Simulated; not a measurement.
**SnS5: a trial structure relaxed**

The task: take a trial cell of SnS5 to zero force and stress.

Program: an electronic-structure code. Level of theory: DFT PBE, scalar-relativistic, plane waves, PAW. These are calculated values, not measurements.

## Step 1: The system as given

Symmetry: P6/mmm, No. 191, hexagonal system. The conventional cell has a = 6.096 Å, b = 6.096 Å, c = 4.849 Å, α = 90.00°, β = 90.00°, γ = 120.00°. Sn (site symmetry 6/mmm) has 18 S at 3.52 to 3.89 Å as nearest neighbours. S (site symmetry -6m2) is surrounded by 9 S at 3.00 to 3.52 Å and 3 Sn at 3.52 Å. S (site symmetry mmm) has 8 S at 3.00 to 3.05 Å and 4 Sn at 3.89 Å as nearest neighbours.

Structure file:

```xyz
6
Lattice="6.0963 0.0000 0.0000 -3.0481 5.2795 0.0000 0.0000 0.0000 4.8494" Properties=species:S:1:pos:R:3 pbc="T T T"
Sn    0.0000    0.0000    0.0000
S     0.0000    3.5197    0.0000
S     3.0481    1.7598    0.0000
S     3.0481    0.0000    2.4247
S     1.5241    2.6398    2.4247
S    -1.5241    2.6398    2.4247
```

A structure generator made this guess: species swapped into a database cell of LaNi5 (P6/mmm, No. 191), with Sn on the La sites and S on the Ni sites. Lengths come from tabulated atomic sizes and are only a guess.

## Step 2: A first look at the guess

input.yaml reads:

```yaml
crystal:
  lattice:
    - [6.09626485, 0.0, 0.0]
    - [-3.04813242, 5.27952022, 0.0]
    - [0.0, 0.0, 4.84940385]
  atoms:
    - { symbol: Sn, position: [0.0, 0.0, 0.0] }
    - { symbol: S, position: [0.33333333, 0.66666667, 0.0] }
    - { symbol: S, position: [0.66666667, 0.33333333, 0.0] }
    - { symbol: S, position: [0.5, 0.0, 0.5] }
    - { symbol: S, position: [0.5, 0.5, 0.5] }
    - { symbol: S, position: [0.0, 0.5, 0.5] }
basis:
  ecutwfc: 420
kpoints:
  mp_grid: { grid: [3, 3, 4] }
hamiltonian:
  xc: pbe
scf:
  occupations: { method: gaussian, width: 0.1 }
  lower_state_search: "off"
output:
  forces: true
  stress: true
  eigenvalues: true
```

On the command line:

```sh
$ dft run input.yaml --threads 1 --pin off --max-ram 2560MiB --backend cpu --events-out ev --progress --plain --runs-dir out
```

Output (excerpt; [...] marks lines left out):

```text
[...]
SCF converged after 7 iterations
Free energy (F): -10528.100730 eV
[...]
E sigma→0 (E₀):  -10528.080401 eV
Entropy (-TS):   -0.040658 eV (-6.776 meV/atom)
Fermi energy:    4.783845 eV
[...]
--- Forces (eV/Å), atoms counted from 1 ---
  atom   1  Sn    -0.00000000    -0.00000000     0.00000000
  atom   2  S      0.00000000     0.00000000     0.00000000
  atom   3  S     -0.00000000    -0.00000000     0.00000000
  atom   4  S      0.00000000    -0.00000000     0.00000000
  atom   5  S      0.00000000    -0.00000000     0.00000000
  atom   6  S      0.00000000     0.00000000     0.00000000
[...]
--- Stress (GPa, compression-positive) ---
       -8.804863      -0.000000       0.000000
       -0.000000      -8.804863       0.000000
        0.000000       0.000000     -12.919904
  P = ⅓ Tr σ = -10.1765 GPa (-101.765 kbar)
--- Band table (eV; the first three rows and the last of 9) ---
  k-point 0: bands = ["-17.9757", "-17.9544", "-17.9544", "-17.8973", "-17.8973", "-9.0676", "-6.8245", "-6.5832", "-6.5832", "-6.1374", "-1.8911", "0.0162", "0.7057", "0.9942", "0.9942", "2.6210", "2.6210", "2.8771", "3.3282", "3.3282", "4.1013", "4.1013", "5.2854", "5.5316", "5.5316", [...]
[...]
```

It took 2.8 s on 1 thread of Intel Xeon 6975P-C (Granite Rapids), shared host; peak memory 0.44 GiB.

From the probe: pressure -10.2 GPa, largest force 0.00 eV/Å, gap on this mesh none (metal). A cheap, loose relaxation comes first.

(Continued in part 2 of 4.)
